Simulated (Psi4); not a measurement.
# CBrF3 (bromofluoroform) at 5 levels

Aim: a comparison of 5 runs (BHLYP/def2-SVP, PBE/def2-SVP, PBE0/def2-SVP, TPSS/def2-SVP, r2SCAN/def2-SVP) of CBrF3 (bromofluoroform). 

Program for the calculation: Psi4 1.11.

3 further runs of the same task are left out: 3 that didn't finish.

### 1 The system as given

CBrF3 has 5 atoms, charge 0, and is taken as a singlet. As SMILES, `FC(F)(F)Br`. The C2–F3 distance was set to 1.717 Å, away from the relaxed value.

Bond lengths: F1–C2 1.321 Å, C2–F4 1.321 Å, C2–Br5 1.931 Å. Angles: F1–C2–F4 108.8°, F1–C2–Br5 110.1°, F4–C2–Br5 110.1°. A long bond or contact: C2–F3 1.717 Å.

### 2 Energy and gradient at BHLYP/def2-SVP (run 1)

File calc.py:

```python
import psi4

psi4.set_memory(2200000000)
psi4.set_num_threads(1)
psi4.set_output_file('run.log', False)

m = psi4.geometry("""
0 1
F      0.260412     0.367511     1.456474
C      0.264212     0.220121     0.143914
F     -0.703820    -1.138350    -0.263400
F      1.502892    -0.004509    -0.255766
Br    -0.430048     1.809321    -0.705186
symmetry c1
""")

psi4.set_options({
    'basis': 'def2-SVP',
    'puream': True,
    'e_convergence': 1e-09,
    'd_convergence': 1e-08,
    'scf_type': 'pk',
    'dft_radial_points': 99,
    'dft_spherical_points': 590,
})

energy_value, wavefunction = psi4.gradient("bhhlyp", return_wfn=True)
psi4.oeprop(wavefunction, "MULLIKEN_CHARGES", "QUADRUPOLE", "DIPOLE")
print('gradient / Eh bohr^-1')
print(energy_value.np.round(6))
print(f'energy = {wavefunction.energy():.10f} Eh')
```

Started as:

```
$ python calc.py
```

run.log:

```text
[...]
  Running in c1 symmetry.
[...]
  Nuclear repulsion =  351.662603009388931
[...]
  Multiplicity = 1
[...]
  Nalpha       = 34
  Nbeta        = 34
[...]
    Number of basis functions: 88
[...]
   @RKS iter   1: -2910.60202021067153   -1.69227e+00   1.55892e-02 DIIS/ADIIS
[...]
   @RKS iter  12: -2910.99910124743883   -9.09495e-12   5.68335e-09 DIIS
[...]
  @RKS Final Energy: -2910.99910124743883
   => Energetics <=
    Nuclear Repulsion Energy =            351.6626030093889312
    One-Electron Energy =               -4750.2011846456352941
    Two-Electron Energy =                1553.0285775437123448
    DFT Exchange-Correlation Energy =     -65.4890971549043570
    Empirical Dispersion Energy =           0.0000000000000000
    VV10 Nonlocal Energy =                  0.0000000000000000
    Total Energy =                      -2910.9991012474388299
[...]
  -Total Gradient:
     Atom            X                  Y                   Z
    ------   -----------------  -----------------  -----------------
       1        0.008040703715     0.018266969058     0.036315775530
       2        0.021966628187     0.044746993790     0.006216789420
       3       -0.069538340319    -0.093808691183    -0.030081059002
       4        0.039802895047     0.008756372753    -0.007464052166
       5       -0.000262557643     0.022023812313    -0.004977529696
[...]
  Mulliken Charges: (a.u.)
   Center  Symbol    Alpha    Beta     Spin     Total
       1     F     4.57533  4.57533  0.00000 -0.15065
       2     C     2.67448  2.67448  0.00000  0.65105
       3     F     4.67793  4.67793  0.00000 -0.35586
       4     F     4.57532  4.57532  0.00000 -0.15064
       5    BR    17.49694 17.49694  0.00000  0.00611
   Total alpha = 34.00000, Total beta = 34.00000, Total charge = -0.00000
```

On the terminal:

```text
gradient / Eh bohr^-1
[[ 0.008041  0.018267  0.036316]
 [ 0.021967  0.044747  0.006217]
 [-0.069538 -0.093809 -0.030081]
 [ 0.039803  0.008756 -0.007464]
 [-0.000263  0.022024 -0.004978]]
energy = -2910.9991012474 Eh
```

Run time: 11 s. Hardware: 1 thread of Intel Xeon 6975P-C (Granite Rapids), shared host; peak memory 0.85 GiB.

### 3 Energy and forces at PBE/def2-SVP (run 2)

File cbrf3.inp:

```
memory 2.2 GB

molecule geom {
  0 1
  F
  C 1 1.320815
  F 2 1.7171 1 108.8075
  F 2 1.320807 1 108.8074 3 -118.40867
  Br 2 1.930939 4 110.12658 1 120.79533
  symmetry c1
}

set puream true
set e_convergence 1e-09
set d_convergence 1e-08
set scf_type pk
set dft_radial_points 99
set dft_spherical_points 590

energy_value, wavefunction = gradient('pbe/def2-SVP', return_wfn=True)
oeprop(wavefunction, 'QUADRUPOLE', 'DIPOLE', 'WIBERG_LOWDIN_INDICES')
```

Started as:

```
$ psi4 -n 1 cbrf3.inp cbrf3.out
```

cbrf3.out:

```text
[...]
  Running in c1 symmetry.
[...]
  Nuclear repulsion =  351.662589825478051
[...]
  Multiplicity = 1
[...]
  Nalpha       = 34
  Nbeta        = 34
[...]
    Number of basis functions: 88
[...]
   @RKS iter   1: -2910.08772367541633   -1.28270e+00   1.68913e-02 ADIIS/DIIS
[...]
   @RKS iter  13: -2910.46474032613423    2.27374e-12   1.94326e-09 DIIS
[...]
  @RKS Final Energy: -2910.46474032613423
   => Energetics <=
    Nuclear Repulsion Energy =            351.6625898254780509
    One-Electron Energy =               -4749.9838915134996569
    Two-Electron Energy =                1615.1220194622983399
    DFT Exchange-Correlation Energy =    -127.2654581004106120
    Empirical Dispersion Energy =           0.0000000000000000
    VV10 Nonlocal Energy =                  0.0000000000000000
    Total Energy =                      -2910.4647403261342333
[...]
  -Total Gradient:
     Atom            X                  Y                   Z
    ------   -----------------  -----------------  -----------------
       1       -0.000113804717     0.014979045273    -0.009564033477
       2        0.000475533194     0.046551933556    -0.015552922993
       3        0.001699882149    -0.088243548969     0.031124857345
       4       -0.003763783980     0.016953882436    -0.003757754075
       5        0.001666480534     0.009745211233    -0.002268018878
[...]
```

Run time: 11 s. Hardware: 1 thread of Intel Xeon 6975P-C (Granite Rapids), shared host; peak memory 0.85 GiB.

Run 3 isn't shown in full; the table further down has it.

### 4 The energy at TPSS/def2-SVP (run 4)

File input.inp:

```
memory 2.2 GB

molecule m {
  0 1
  F
  C 1 1.320815
  F 2 1.7171 1 108.8075
  F 2 1.320807 1 108.8074 3 -118.40867
  Br 2 1.930939 4 110.12658 1 120.79533
  units angstrom
  symmetry c1
  no_reorient
  no_com
}

set {
  basis def2-SVP
  puream true
  e_convergence 1e-09
  d_convergence 1e-08
  scf_type pk
  dft_radial_points 99
  dft_spherical_points 590
}

energy_value = energy('tpss')
```

Started as:

```
$ psi4 -i input.inp -o input.out -n 1
```

input.out:

```text
[...]
  Running in c1 symmetry.
[...]
  Nuclear repulsion =  351.662589825478051
[...]
  Multiplicity = 1
[...]
  Nalpha       = 34
  Nbeta        = 34
[...]
    Number of basis functions: 88
[...]
   @RKS iter   1: -2910.72704459507577   -1.29719e+00   1.67684e-02 ADIIS/DIIS
[...]
   @RKS iter  12: -2911.10355429217680   -9.09495e-13   9.56103e-09 DIIS
[...]
  @RKS Final Energy: -2911.10355429217680
   => Energetics <=
    Nuclear Repulsion Energy =            351.6625898254780509
    One-Electron Energy =               -4749.8268304768307644
    Two-Electron Energy =                1614.9796311557138324
    DFT Exchange-Correlation Energy =    -127.9189447965377440
    Empirical Dispersion Energy =           0.0000000000000000
    VV10 Nonlocal Energy =                  0.0000000000000000
    Total Energy =                      -2911.1035542921767956
[...]
 Multipole Moments:
 ------------------------------------------------------------------------------------
     Multipole            Electronic (a.u.)      Nuclear  (a.u.)        Total (a.u.)
 ------------------------------------------------------------------------------------
 L = 1.  Multiply by 2.5417464519 to convert [e a0] to [Debye]
 Dipole X            :          4.4971969           -4.3224704            0.1747265
 Dipole Y            :          3.4696624           -2.7648452            0.7048172
 Dipole Z            :          1.6499817           -1.7800000           -0.1300183
 Magnitude           :                                                    0.7377001
[...]
```

Wall time 19 s (1 thread of Intel Xeon 6975P-C (Granite Rapids), shared host); peak memory 0.98 GiB.

### 5 Energy and forces at r2SCAN/def2-SVP (run 5)

File job.json:

```json
{
 "schema_name": "qcschema_input",
 "schema_version": 1,
 "molecule": {
  "schema_name": "qcschema_molecule",
  "schema_version": 2,
  "symbols": ["F", "C", "F", "F", "Br"],
  "geometry": [0.49210736, 0.69449514, 2.75233697, 0.49928832, 0.4159684, 0.27195805, -1.33002704, -2.15116973, -0.49775386, 2.84005427, -0.00852078, -0.48332769, -0.81267294, 3.41912116, -1.33260841],
  "molecular_charge": 0,
  "molecular_multiplicity": 1,
  "fix_symmetry": "c1",
  "fix_com": true,
  "fix_orientation": true
 },
 "driver": "gradient",
 "model": {
  "method": "r2scan",
  "basis": "def2-SVP"
 },
 "keywords": {
  "reference": "rks",
  "puream": true,
  "e_convergence": 1e-09,
  "d_convergence": 1e-08,
  "scf_type": "pk",
  "dft_radial_points": 99,
  "dft_spherical_points": 590
 }
}
```

Started as:

```
$ psi4 --qcschema job.json -n 1 --memory 2200MB
```

stdout:

```text
[...]
  Running in c1 symmetry.
[...]
  Nuclear repulsion =  351.662603226244073
[...]
  Multiplicity = 1
[...]
  Nalpha       = 34
  Nbeta        = 34
[...]
    Number of basis functions: 88
[...]
   @RKS iter   1: -2910.63922524337067   -1.36533e+00   1.66061e-02 ADIIS/DIIS
[...]
   @RKS iter  12: -2911.01082912276161   -1.36424e-12   6.08982e-09 DIIS
[...]
  @RKS Final Energy: -2911.01082912276161
   => Energetics <=
    Nuclear Repulsion Energy =            351.6626032262440731
    One-Electron Energy =               -4750.1883760641394474
    Two-Electron Energy =                1615.3635805046201313
    DFT Exchange-Correlation Energy =    -127.8486367894860791
    Empirical Dispersion Energy =           0.0000000000000000
    VV10 Nonlocal Energy =                  0.0000000000000000
    Total Energy =                      -2911.0108291227616064
[...]
  -Total Gradient:
     Atom            X                  Y                   Z
    ------   -----------------  -----------------  -----------------
       1        0.008665439076     0.015075615586     0.018762875323
       2        0.023957245372     0.038521801337     0.009013609306
       3       -0.058428735117    -0.078760065243    -0.025288747478
       4        0.023183493348     0.010728268921    -0.001252895990
       5        0.002467818453     0.014559867849    -0.001374405113
[...]
```

The result, in JSON:

```text
{
 "driver": "gradient",
 "model": {
  "method": "r2scan",
  "basis": "def2-SVP"
 },
 "success": true,
 "return_result": [0.008665439075795487, 0.015075615586022717, 0.01876287532321891, 0.023957245371909963, 0.03852180133721676, 0.009013609306093878, -0.05842873511713334, -0.07876006524307014, -0.025288747478043876, 0.02318349334758596, 0.010728268921306267, -0.0012528959897783465, 0.0024678184529535463, 0.014559867849277874, -0.001374405113216376],
 "properties": {
  "calcinfo_nbasis": 88,
  "calcinfo_nmo": 88,
  "calcinfo_nalpha": 34,
  "calcinfo_nbeta": 34,
  "calcinfo_natom": 5,
  "nuclear_repulsion_energy": 351.6626032262441,
  "return_energy": -2911.0108291227616,
  "return_gradient": [0.008665439075795487, 0.015075615586022717, 0.01876287532321891, 0.023957245371909963, 0.03852180133721676, 0.009013609306093878, -0.05842873511713334, -0.07876006524307014, -0.025288747478043876, 0.02318349334758596, 0.010728268921306267, -0.0012528959897783465, 0.0024678184529535463, 0.014559867849277874, -0.001374405113216376],
  "scf_one_electron_energy": -4750.188376064139,
  "scf_two_electron_energy": 1615.3635805046201,
  "scf_xc_energy": -127.84863678948608,
  "scf_dipole_moment": [0.2836060071543667, 0.7069827427296218, 0.052188437231968976],
  "scf_total_energy": -2911.0108291227616,
  "scf_total_gradient": [0.008665439075795487, 0.015075615586022717, 0.01876287532321891, 0.023957245371909963, 0.03852180133721676, 0.009013609306093878, -0.05842873511713334, -0.07876006524307014, -0.025288747478043876, 0.02318349334758596, 0.010728268921306267, -0.0012528959897783465, 0.0024678184529535463, 0.014559867849277874, -0.001374405113216376],
  "scf_iterations": 12
 }
}
```

Wall time 23 s (1 thread of Intel Xeon 6975P-C (Granite Rapids), shared host); peak memory 0.96 GiB.

### 6 Overview of the runs

```
run            level      task   energy (Eh)  dipole moment (D)  HOMO energy (eV)  LUMO energy (eV)  wall time
  1   BHLYP/def2-SVP  gradient  -2910.999101               2.19            -10.77             -0.86       11 s
  2     PBE/def2-SVP  gradient  -2910.464740               1.87             -7.84             -2.95       11 s
  3    PBE0/def2-SVP  gradient  -2910.535391               2.01             -9.46             -2.01       11 s
  4    TPSS/def2-SVP    energy  -2911.103554               1.88             -8.04             -2.93       19 s
  5  r2SCAN/def2-SVP  gradient  -2911.010829               1.94             -8.38             -2.99       23 s
```

### 7 Summary of results

| quantity | value |
| --- | --- |
| run 5: total energy | -2911.01083 Eh |
| run 5: dipole moment | 1.94 D |
| run 5: HOMO energy | -8.38 eV |
| run 5: LUMO energy | -2.99 eV |
| run 5: HOMO–LUMO gap | 5.40 eV |
| run 5: largest force on an atom | 5.208 eV/Å |

The dipole moment (its size) runs from 1.87 D (PBE/def2-SVP) to 2.19 D (BHLYP/def2-SVP). The HOMO–LUMO gap runs from 4.89 eV (PBE/def2-SVP) to 9.91 eV (BHLYP/def2-SVP). Totals of different functionals can't be ranked against each other. All runs together took 74 s, the longest 23 s.
